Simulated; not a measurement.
# Ga: structure types compared

2 trial structures of Ga are relaxed, then compared.

Computed with an electronic-structure code (DFT PBE, scalar-relativistic, plane waves, PAW, unless a step's input says otherwise).

## (1) The structure to begin with

Symmetry: P6_3/mmc, No. 194, hexagonal system. The conventional cell has a = 3.794 Å, b = 3.794 Å, c = 6.260 Å, α = 90.00°, β = 90.00°, γ = 120.00°. Ga (site symmetry 3m) has 4 Ga at 2.33 to 2.35 Å as nearest neighbours.

As a file:

```cif
data_structure
_symmetry_space_group_name_H-M 'P6_3/mmc'
_symmetry_Int_Tables_number 194
_cell_length_a 3.7939
_cell_length_b 3.7939
_cell_length_c 6.2599
_cell_angle_alpha 90.000
_cell_angle_beta 90.000
_cell_angle_gamma 120.000
_cell_volume 78.03
loop_
_atom_site_label
_atom_site_type_symbol
_atom_site_symmetry_multiplicity
_atom_site_Wyckoff_symbol
_atom_site_fract_x
_atom_site_fract_y
_atom_site_fract_z
_atom_site_occupancy
Ga1 Ga 4 f 0.33333 0.66667 0.43750 1
```

This is candidate A: lonsdaleite type (P6_3/mmc, No. 194).

## (2) A first look at the start (candidate A)

File input.yaml:

```yaml
crystal:
  lattice:
    - [3.7939027096, 0.0, 0.0]
    - [-1.8969513548, 3.285616126, 0.0]
    - [0.0, 0.0, 6.2599394708]
  atoms:
    - { symbol: Ga, position: [0.3333333333, 0.6666666667, 0.4375] }
    - { symbol: Ga, position: [0.6666666667, 0.3333333333, 0.9375] }
    - { symbol: Ga, position: [0.6666666667, 0.3333333333, 0.5625] }
    - { symbol: Ga, position: [0.3333333333, 0.6666666667, 0.0625] }
basis:
  ecutwfc: 420
kpoints:
  mp_grid: { grid: [6, 6, 4] }
hamiltonian:
  xc: pbe
scf:
  occupations: { method: gaussian, width: 0.1 }
  lower_state_search: "off"
output:
  forces: true
  stress: true
  eigenvalues: true
```

Output, cut to the lines that bear on the results:

```text
[...]
SCF converged after 6 iterations
Free energy (F): -15129.865618 eV
[...]
E sigma→0 (E₀):  -15129.863325 eV
Entropy (-TS):   -0.004586 eV (-1.146 meV/atom)
Fermi energy:    8.644768 eV
[...]
--- Forces (eV/Å), atoms counted from 1 ---
  atom   1  Ga     0.00000000    -0.00000000    -0.04885311
  atom   2  Ga     0.00000000     0.00000000    -0.04885311
  atom   3  Ga    -0.00000000     0.00000000     0.04885311
  atom   4  Ga    -0.00000000    -0.00000000     0.04885311
[...]
--- Stress (GPa, compression-positive) ---
       19.624022       0.000000       0.000000
        0.000000      19.624022       0.000000
        0.000000       0.000000      14.889657
  P = ⅓ Tr σ = 18.0459 GPa (180.459 kbar)
--- Band table (eV; the first three rows and the last of 21) ---
[...]
```

Run time: 3.2 s. Hardware: 1 thread of an Arm CPU, shared host; peak memory 0.33 GiB.

Read-out: pressure 18.0 GPa, largest force 0.05 eV/Å, gap on this mesh none (metal). Stress or forces are large, so a loose relaxation on a coarse mesh comes first.

## (3) Rough relaxation on the coarse mesh (candidate A)

input.yaml: that of step 2 with these lines changed.

```diff
@@ -23 +23,6 @@
   eigenvalues: true
+relax:
+  adjacent_minimum: "off"
+  f_tol: 0.04
+  max_steps: 70
+  cell: { stress_tol: 0.4 }
```

Output:

```text
Warning: RAYON_NUM_THREADS=1 ignored (pool sized by the plan → 1); use --threads N
Engine: dft, aarch64-unknown-linux-gnu
Pseudopotentials: kind: paw
Pseudopotential: Ga, paw, valence charge 13, recommended cutoff 420 eV (normal), Ga.paw
Functional definition: PBE
  parameter kappa = 0.804
  parameter beta = 0.06672455060314922
  exchange = pbe_x(kappa = kappa, mu = beta*pi^2/3)
  correlation = pbe_c(beta = beta)
Crystal: 4 atoms, lattice volume = 78.032 Å³
Basis set: ecut = 420 eV, 1521 PW (Γ), exchange–correlation on 54×54×90 points (8 copies of the dense FFT grid, shifted against one another)
Bands: 32, of which v1, the nominal top of the filled ones, is band 26 counted from 1 (25 counted from 0)
Symmetry: 24 space group operations
Space group: P63/mmc (ITA 194), of the structure as read, at distance tolerance 4.3e-5 Å
k-points: 21 of 144
Non-local potential: Ga, projectors of the file, l = 0: 2, l = 1: 2, l = 2: 3, l = 3: 1
PAW form: soft (Blöchl's): semilocal exchange-correlation on the pseudo side does not see the compensation charge
PAW one-centre angular grid: Ga, 590 points (default); XC on 64 Gauss nodes
Initial density: superposition of atomic densities (neutral atoms: chi_scale 0, normalization atom), corrected by the library's trained network
Initial wavefunctions: pseudopotential atomic-orbital guess
Functional: x = pbe(κ = 0.804, μ = 0.2195149727645171), c = pbe(β = 0.06672455060314922)
SCF iter   1: F=—  HF=-15129.863818 eV  |F-HF|=—  |Δ(HF+E_count)|=         —  Δρ=1.94e-3  dr2=2.42e-3  ethr=1.77e-3  ⟨swp⟩=5.5  Hψ=2502  notcnv=0
preconditioner: auto → LDOS  [insulator: Δε(μ)=0.249 eV  Ē_g=16.571 eV  σ=0.100 eV  W_gap=0.88  n_scr=22 (ndim 8)  ℏωp=30.3 eV  f_vac=0.024  D(μ)=0.91/eV (n_scr^D=2)  ε∞_Penn≈4.3  β→1.0]
SCF iter   2: F=—  HF=-15129.866307 eV  |F-HF|=—  |Δ(HF+E_count)|=   2.49e-3  Δρ=1.46e-3  dr2=9.47e-4  ethr=4.65e-6  ⟨swp⟩=2.0  Hψ=1385  notcnv=0
SCF iter   3: F=—  HF=-15129.865685 eV  |F-HF|=—  |Δ(HF+E_count)|=   6.22e-4  Δρ=4.96e-4  dr2=1.14e-4  ethr=1.82e-6  ⟨swp⟩=2.0  Hψ=1181  notcnv=0
SCF iter   4: F=—  HF=-15129.865614 eV  |F-HF|=—  |Δ(HF+E_count)|=   7.11e-5  Δρ=1.01e-4  dr2=7.00e-6  ethr=2.19e-7  ⟨swp⟩=2.0  Hψ=1178  notcnv=0
SCF iter   5: F=—  HF=-15129.865618 eV  |F-HF|=—  |Δ(HF+E_count)|=   3.69e-6  Δρ=2.46e-5  dr2=4.98e-7  ethr=1.35e-8  ⟨swp⟩=2.0  Hψ=1181  notcnv=0
SCF iter   6: F=-15129.865618 eV  HF=-15129.865618 eV  |F-HF|=4.31e-9  |Δ(HF+E_count)|=   7.10e-8  Δρ=3.61e-6  dr2=7.65e-9  ethr=1.92e-10  ⟨swp⟩=7.1  Hψ=3029  notcnv=0
SCF 1 converged in 6 iterations: F = -15129.865618 eV  dr2 = 7.65e-9
relax step   1: F+E_penalty+E_count = -15129.86561759 eV  Δ(F+E_penalty+E_count) = +0.000e0 eV  max|allowed force component| = 4.885e-2 eV/Å  Δτ_max = 0.0000 Å  P = +18.046 GPa  Ω = 78.032 Å³  (6 SCF iters, dr2 threshold 1.00e-7 eV, accepted)
Crystal: 4 atoms, lattice volume = 87.959 Å³
Basis set: ecut = 420 eV, 1761 PW (Γ), exchange–correlation on 54×54×90 points (8 copies of the dense FFT grid, shifted against one another)
Initial density: handed on by an earlier stage of this run
Initial wavefunctions: those handed on with the density
iter 1 solved again at ethr=4.01e-5 eV; its pass at ethr=3.10e-3 eV (dr2=2.09e-2 eV) is discarded
SCF iter   1: F=—  HF=-15130.649140 eV  |F-HF|=—  |Δ(HF+E_count)|=         —  Δρ=5.79e-3  dr2=2.06e-2  ethr=4.01e-5  ⟨swp⟩=1.0  Hψ=4039  notcnv=0
preconditioner: auto → LDOS  [metal: Δε(μ)=0.089 eV  Ē_g=16.154 eV  σ=0.100 eV  W_gap=0.46  n_scr=22 (ndim 8)  ℏωp=28.6 eV  f_vac=0.040  D(μ)=2.64/eV (n_scr^D=22)  β→1.0]
SCF iter   2: F=—  HF=-15130.650558 eV  |F-HF|=—  |Δ(HF+E_count)|=   1.42e-3  Δρ=4.10e-3  dr2=9.21e-3  ethr=3.96e-5  ⟨swp⟩=2.0  Hψ=1344  notcnv=0
SCF iter   3: F=—  HF=-15130.644982 eV  |F-HF|=—  |Δ(HF+E_count)|=   5.58e-3  Δρ=1.19e-3  dr2=7.48e-4  ethr=1.77e-5  ⟨swp⟩=2.0  Hψ=1240  notcnv=0
SCF iter   4: F=—  HF=-15130.644427 eV  |F-HF|=—  |Δ(HF+E_count)|=   5.55e-4  Δρ=2.47e-4  dr2=7.89e-5  ethr=1.44e-6  ⟨swp⟩=2.0  Hψ=1204  notcnv=0
SCF iter   5: F=—  HF=-15130.644459 eV  |F-HF|=—  |Δ(HF+E_count)|=   3.26e-5  Δρ=9.02e-5  dr2=1.13e-5  ethr=1.52e-7  ⟨swp⟩=2.9  Hψ=1224  notcnv=0
SCF iter   6: F=-15130.644461 eV  HF=-15130.644461 eV  |F-HF|=5.69e-8  |Δ(HF+E_count)|=   1.38e-6  Δρ=1.54e-5  dr2=2.80e-7  ethr=7.69e-10  ⟨swp⟩=5.6  Hψ=3722  notcnv=0
SCF 2 converged in 6 iterations: F = -15130.644461 eV  dr2 = 2.80e-7
relax step   2: F+E_penalty+E_count = -15130.64446068 eV  Δ(F+E_penalty+E_count) = -7.788e-1 eV  max|allowed force component| = 9.147e-2 eV/Å  Δτ_max = 0.0151 Å  P = +7.396 GPa  Ω = 87.959 Å³  energy of the carried Pulay correction = -2.797e-3 eV  (6 SCF iters, dr2 threshold 4.00e-7 eV, accepted)
Crystal: 4 atoms, lattice volume = 96.188 Å³
Basis set: ecut = 420 eV, 1875 PW (Γ), exchange–correlation on 54×54×90 points (8 copies of the dense FFT grid, shifted against one another)
iter 1 solved again at ethr=2.42e-5 eV; its pass at ethr=3.10e-3 eV (dr2=1.26e-2 eV) is discarded
SCF iter   1: F=—  HF=-15130.991168 eV  |F-HF|=—  |Δ(HF+E_count)|=         —  Δρ=4.40e-3  dr2=1.19e-2  ethr=2.42e-5  ⟨swp⟩=1.3  Hψ=4165  notcnv=0
preconditioner: auto → LDOS  [insulator: Δε(μ)=0.203 eV  Ē_g=15.789 eV  σ=0.100 eV  W_gap=0.63  n_scr=22 (ndim 8)  ℏωp=27.3 eV  f_vac=0.060  D(μ)=2.32/eV (n_scr^D=22)  ε∞_Penn≈4.0  β→1.0]
SCF iter   2: F=—  HF=-15130.991866 eV  |F-HF|=—  |Δ(HF+E_count)|=   6.98e-4  Δρ=2.32e-3  dr2=3.21e-3  ethr=2.30e-5  ⟨swp⟩=2.0  Hψ=1294  notcnv=0
SCF iter   3: F=—  HF=-15130.990356 eV  |F-HF|=—  |Δ(HF+E_count)|=   1.51e-3  Δρ=1.04e-3  dr2=5.72e-4  ethr=6.17e-6  ⟨swp⟩=3.1  Hψ=1654  notcnv=0
SCF iter   4: F=—  HF=-15130.989818 eV  |F-HF|=—  |Δ(HF+E_count)|=   5.38e-4  Δρ=2.58e-4  dr2=4.68e-5  ethr=1.10e-6  ⟨swp⟩=3.0  Hψ=1593  notcnv=0
SCF iter   5: F=—  HF=-15130.989788 eV  |F-HF|=—  |Δ(HF+E_count)|=   3.00e-5  Δρ=7.08e-5  dr2=4.71e-6  ethr=9.00e-8  ⟨swp⟩=2.0  Hψ=1211  notcnv=0
SCF iter   6: F=-15130.989788 eV  HF=-15130.989788 eV  |F-HF|=6.40e-8  |Δ(HF+E_count)|=   2.82e-7  Δρ=1.04e-5  dr2=1.36e-7  ethr=7.69e-10  ⟨swp⟩=4.9  Hψ=3558  notcnv=0
SCF 3 converged in 6 iterations: F = -15130.989788 eV  dr2 = 1.36e-7
relax step   3: F+E_penalty+E_count = -15130.98978774 eV  Δ(F+E_penalty+E_count) = -3.453e-1 eV  max|allowed force component| = 2.703e-1 eV/Å  Δτ_max = 0.0393 Å  P = +2.019 GPa  Ω = 96.188 Å³  energy of the carried Pulay correction = -4.875e-3 eV  (6 SCF iters, dr2 threshold 4.00e-7 eV, accepted)
[... from here on, the SCF cycles and remarks between the steps are left out ...]
relax step   4: F+E_penalty+E_count = -15131.20898944 eV  Δ(F+E_penalty+E_count) = -2.192e-1 eV  max|allowed force component| = 3.315e-1 eV/Å  Δτ_max = 0.0841 Å  P = -1.690 GPa  Ω = 100.778 Å³  energy of the carried Pulay correction = -5.953e-3 eV  (6 SCF iters, dr2 threshold 4.00e-7 eV, accepted)
relax step   5: F+E_penalty+E_count = -15131.30199221 eV  Δ(F+E_penalty+E_count) = -9.300e-2 eV  max|allowed force component| = 2.986e-1 eV/Å  Δτ_max = 0.0864 Å  P = -2.710 GPa  Ω = 99.981 Å³  energy of the carried Pulay correction = -5.770e-3 eV  (7 SCF iters, dr2 threshold 4.00e-7 eV, accepted)
relax step   6: F+E_penalty+E_count = -15131.44176469 eV  Δ(F+E_penalty+E_count) = -1.398e-1 eV  max|allowed force component| = 1.376e-1 eV/Å  Δτ_max = 0.1202 Å  P = -0.412 GPa  Ω = 93.000 Å³  energy of the carried Pulay correction = -4.094e-3 eV  (6 SCF iters, dr2 threshold 4.00e-7 eV, accepted)
relax step   7: F+E_penalty+E_count = -15131.45584156 eV  Δ(F+E_penalty+E_count) = -1.408e-2 eV  max|allowed force component| = 6.516e-3 eV/Å  Δτ_max = 0.0484 Å  P = +0.016 GPa  Ω = 92.149 Å³  energy of the carried Pulay correction = -3.880e-3 eV  (6 SCF iters, dr2 threshold 4.00e-7 eV, accepted)
relax step   8: F+E_penalty+E_count = -15131.45627621 eV  Δ(F+E_penalty+E_count) = -4.347e-4 eV  max|allowed force component| = 5.275e-3 eV/Å  Δτ_max = 0.0046 Å  P = +0.005 GPa  Ω = 92.722 Å³  energy of the carried Pulay correction = -4.024e-3 eV  (7 SCF iters, accepted)
relax step   9: F+E_penalty+E_count = -15131.50793030 eV  Δ(F+E_penalty+E_count) = -5.165e-2 eV  max|allowed force component| = 5.317e-3 eV/Å  Δτ_max = 0.0000 Å  P = +1.026 GPa  Ω = 92.722 Å³  stress off target by 1.58e0 GPa  SCF on the basis re-selected at this cell (its energy is not comparable with the rows above)  (7 SCF iters)
relax step  10: F+E_penalty+E_count = -15131.52182982 eV  Δ(F+E_penalty+E_count) = -1.390e-2 eV  max|allowed force component| = 8.513e-4 eV/Å  Δτ_max = 0.0026 Å  P = +0.376 GPa  Ω = 93.895 Å³  energy of the carried Pulay correction = -2.422e-4 eV  (5 SCF iters, dr2 threshold 4.00e-7 eV, accepted)
relax step  11: F+E_penalty+E_count = -15131.51170071 eV  Δ(F+E_penalty+E_count) = +1.013e-2 eV  max|allowed force component| = 4.885e-3 eV/Å  Δτ_max = 0.0009 Å  P = +0.304 GPa  Ω = 94.256 Å³  energy of the carried Pulay correction = -2.811e-4 eV  (6 SCF iters, dr2 threshold 4.00e-7 eV, rejected (line search))
relax step  12: F+E_penalty+E_count = -15131.52563210 eV  Δ(F+E_penalty+E_count) = -3.802e-3 eV  max|allowed force component| = 1.895e-3 eV/Å  Δτ_max = 0.0009 Å  P = -0.012 GPa  Ω = 94.860 Å³  energy of the carried Pulay correction = -4.748e-4 eV  (7 SCF iters, accepted)
relax step  13: F+E_penalty+E_count = -15131.52589152 eV  Δ(F+E_penalty+E_count) = -2.594e-4 eV  max|allowed force component| = 1.580e-4 eV/Å  Δτ_max = 0.0006 Å  P = +0.025 GPa  Ω = 94.755 Å³  energy of the carried Pulay correction = -4.347e-4 eV  (4 SCF iters, dr2 threshold 4.00e-7 eV, accepted)
iter 1 solved again at ethr=2.56e-7 eV; its pass at ethr=3.10e-3 eV (dr2=1.33e-4 eV) is discarded
SCF iter   1: F=—  HF=-15131.515899 eV  |F-HF|=—  |Δ(HF+E_count)|=         —  Δρ=6.06e-4  dr2=1.48e-5  ethr=2.56e-7  ⟨swp⟩=2.8  Hψ=3825  notcnv=0
preconditioner: auto → LDOS  [insulator: Δε(μ)=0.180 eV  Ē_g=15.657 eV  σ=0.100 eV  W_gap=0.66  n_scr=22 (ndim 8)  ℏωp=27.5 eV  f_vac=0.094  D(μ)=2.18/eV (n_scr^D=20)  ε∞_Penn≈4.1  β→1.0]
SCF iter   2: F=—  HF=-15131.526187 eV  |F-HF|=—  |Δ(HF+E_count)|=   1.03e-2  Δρ=4.53e-5  dr2=3.86e-6  ethr=2.84e-8  ⟨swp⟩=3.2  Hψ=1219  notcnv=0
SCF iter   3: F=—  HF=-15131.526177 eV  |F-HF|=—  |Δ(HF+E_count)|=   1.07e-5  Δρ=2.75e-5  dr2=1.07e-6  ethr=7.43e-9  ⟨swp⟩=2.9  Hψ=1223  notcnv=0
SCF iter   4: F=—  HF=-15131.526189 eV  |F-HF|=—  |Δ(HF+E_count)|=   1.19e-5  Δρ=2.43e-5  dr2=3.46e-7  ethr=2.05e-9  ⟨swp⟩=2.0  Hψ=1217  notcnv=0
SCF iter   5: F=—  HF=-15131.526189 eV  |F-HF|=—  |Δ(HF+E_count)|=   4.82e-7  Δρ=2.58e-6  dr2=4.89e-9  ethr=6.66e-10  ⟨swp⟩=2.0  Hψ=1217  notcnv=0
SCF iter   6: F=-15131.526189 eV  HF=-15131.526189 eV  |F-HF|=2.60e-10  |Δ(HF+E_count)|=   2.12e-8  Δρ=5.68e-7  dr2=6.99e-10  ethr=4.92e-12  ⟨swp⟩=4.8  Hψ=2519  notcnv=0
SCF 14 converged in 6 iterations: F = -15131.526189 eV  dr2 = 6.99e-10
relax step  14: F+E_penalty+E_count = -15131.52618913 eV  Δ(F+E_penalty+E_count) = -2.976e-4 eV  max|allowed force component| = 1.757e-4 eV/Å  Δτ_max = 0.0000 Å  P = +0.014 GPa  Ω = 94.755 Å³  stress off target by 3.68e-1 GPa  SCF on the basis re-selected at this cell (its energy is not comparable with the rows above)  (6 SCF iters)
basis re-selected at this cell: Δ(F+E_penalty+E_count) = -2.976e-4 eV, ΔP = -0.012 GPa vs the last step (what re-selecting the basis moved, of the pressure what is left beyond the Pulay correction that the steps carried, after the strain that the cell walked since its last selection, with what the two solves' SCF thresholds leave and, on support functions, any second-order correction that the steps lacked; it is no measure of the basis error at this ecutwfc). This SCF's stress stands 3.68e-1 GPa from its target on what of the cell is left free (relax.cell.stress_tol is 4.00e-1 GPa) and its largest allowed force component is 1.76e-4 eV/Å (relax.f_tol is 4.00e-2 eV/Å): within both
SCF converged after 6 iterations
Free energy (F): -15131.526189 eV
Harris-Foulkes:  -15131.526189 eV  (|F-HF|=2.60e-10)
Internal energy: -15131.515293 eV  (E = F + TS)
E sigma→0 (E₀):  -15131.520741 eV
Entropy (-TS):   -0.010897 eV (-2.724 meV/atom)
Fermi energy:    6.627700 eV
--- Per-component energies (eV) ---
  E_band       = -291.393888
  E_kinetic    = 458.283986
  E_local      = -8390.277045  (includes V_loc(G=0)·N_el)
  E_nonlocal   = 1687.553247
  E_hartree    = 3902.726174
  E_xc         = -276.425466
  E_vxc        = -231.138994  (∫ρ·V_xc dr)
  E_paw        = -7941.408417  (= ΣΔE_a)
  E_vpaw       = -1621.268164  (= ΣTr[D̂ρ^β])
  E_aug_tail   = -0.000554  (compensation charges beyond the density's cutoff)
  E_ewald      = -4571.967218
  E_smearing   = -0.010897  (= −TS)
  E_closure    = -0.000000  (closes the sum)
  Σ components = -15131.526189   (vs F -15131.526189, Δ=0.00e0)
--- Forces (eV/Å), atoms counted from 1 ---
  atom   1  Ga    -0.00000000    -0.00000000     0.00017570
  atom   2  Ga     0.00000000     0.00000000     0.00017570
  atom   3  Ga     0.00000000     0.00000000    -0.00017570
  atom   4  Ga     0.00000000    -0.00000000    -0.00017570
  max |Σ_I F_I| component: 7.40e-17 eV/Å
--- Stress (GPa, compression-positive) ---
       -0.163461       0.000000      -0.000000
        0.000000      -0.163461      -0.000000
       -0.000000      -0.000000       0.367724
  P = ⅓ Tr σ = 0.0136 GPa (0.136 kbar)
--- Band table (eV; the first three rows and the last of 21) ---
  k-point 0: bands = ["-8.3697", "-8.2029", "-8.2029", "-8.1517", "-8.1272", "-8.1272", "-8.1004", "-8.1004", "-8.0697", "-8.0056", "-8.0056", "-7.9913", "-7.9913", "-7.9755", "-7.9755", "-7.9479", "-7.9479", "-7.8613", "-7.8613", "-7.7275", "-3.2646", "0.8982", "3.0716", "5.2232", "6.1773", "6.1773", "9.2786", "9.2786", "9.5010", "9.9242", "9.9242", "10.3327"]
  k-point 1: bands = ["-8.3228", "-8.1776", "-8.1776", "-8.1255", "-8.1255", "-8.1108", "-8.1016", "-8.1016", "-8.0902", "-8.0332", "-8.0332", "-7.9769", "-7.9769", "-7.9727", "-7.9727", "-7.9476", "-7.9476", "-7.8794", "-7.8794", "-7.7902", "-2.9586", "-0.5159", "5.1179", "5.4937", "6.4816", "6.4816", "7.7635", "8.5423", "8.5423", "10.2249", "10.2249", "12.4131"]
  k-point 2: bands = ["-8.2139", "-8.2139", "-8.1302", "-8.1302", "-8.1302", "-8.1302", "-8.0895", "-8.0895", "-8.0895", "-8.0895", "-7.9671", "-7.9671", "-7.9671", "-7.9671", "-7.9408", "-7.9408", "-7.9214", "-7.9214", "-7.9214", "-7.9214", "-2.0334", "-2.0334", "6.3259", "6.3259", "7.3432", "7.3432", "7.3432", "7.3432", "8.5084", "8.5084", "11.1048", "11.1048"]
  k-point 20: bands = ["-8.2973", "-8.2973", "-8.1825", "-8.1825", "-8.1825", "-8.1825", "-8.1376", "-8.1376", "-8.0243", "-8.0243", "-8.0242", "-8.0242", "-7.9222", "-7.9222", "-7.9221", "-7.9221", "-7.8999", "-7.8999", "-7.7463", "-7.7463", "0.4926", "0.4926", "0.4929", "0.4929", "4.5441", "4.5441", "10.5983", "10.5983", "10.5990", "10.5990", "12.8911", "12.8911"]
--- Relaxed structure (12 steps of the walk, 11 accepted, 2 SCFs on fresh bases) ---
  F+E_penalty+E_count = -15131.52618913 eV   max|allowed force component| = 1.757e-4 eV/Å   (the final SCF, on the basis selected at the relaxed cell)
  cell:  # Å, volume = 94.7552 Å³
    - [4.455207973120146, -1.7882632026514583e-33, 0.0]
    - [-2.227603986560073, 3.8583232838650243, 0.0]
    - [0.0, 0.0, 5.512346495506035]
  atoms:
    - { symbol: Ga, position: [0.33333333333333337, 0.6666666666666667, 0.49999129836759276] }
    - { symbol: Ga, position: [0.6666666666666666, 0.33333333333333337, 0.9999912983675927] }
    - { symbol: Ga, position: [0.6666666666666666, 0.33333333333333337, 0.5000087016324075] }
    - { symbol: Ga, position: [0.33333333333333337, 0.6666666666666667, 8.701632407325414e-6] }
```

It took 64 s on 1 thread of an Arm CPU, shared host; peak memory 0.36 GiB.

Step by step:

```csv
step,energy from step 1 (eV/cell),largest force component (eV/Å),pressure (GPa),volume (Å³)
1,0.0000,0.0489,18.05,78.03
2,-0.7788,0.0915,7.40,87.96
3,-1.1242,0.2703,2.02,96.19
4,-1.3434,0.3315,-1.69,100.78
5,-1.4364,0.2986,-2.71,99.98
6,-1.5761,0.1376,-0.41,93.00
7,-1.5902,0.0065,0.02,92.15
8,-1.5907,0.0053,0.00,92.72
9,-1.6423,0.0053,1.03,92.72
10,-1.6562,0.0009,0.38,93.89
11,-1.6461,0.0049,0.30,94.26
12,-1.6600,0.0019,-0.01,94.86
13,-1.6603,0.0002,0.03,94.76
14,-1.6606,0.0002,0.01,94.76
```

Step 1 is the start. Steps 9, 14 each repeat the geometry before them on a plane-wave basis chosen anew, so the energy can jump there without any move. The walk judges its steps with a correction for the finite basis (Pulay term) that this column leaves out, so accepted steps can climb here and lower ones be refused.

|  | before | after | change |
| --- | --- | --- | --- |
| a (Å) | 3.794 | 4.455 | +17.4 % |
| b (Å) | 3.794 | 4.455 | +17.4 % |
| c (Å) | 6.260 | 5.512 | -11.9 % |
| volume (Å³/atom) | 19.51 | 23.69 | +21.4 % |
| shortest distance (Å) | 2.326 | 2.572 | +10.6 % |
| space group (0.01 Å) | P6_3/mmc | P6/mmm | changed |

[end of part 1 of 2]
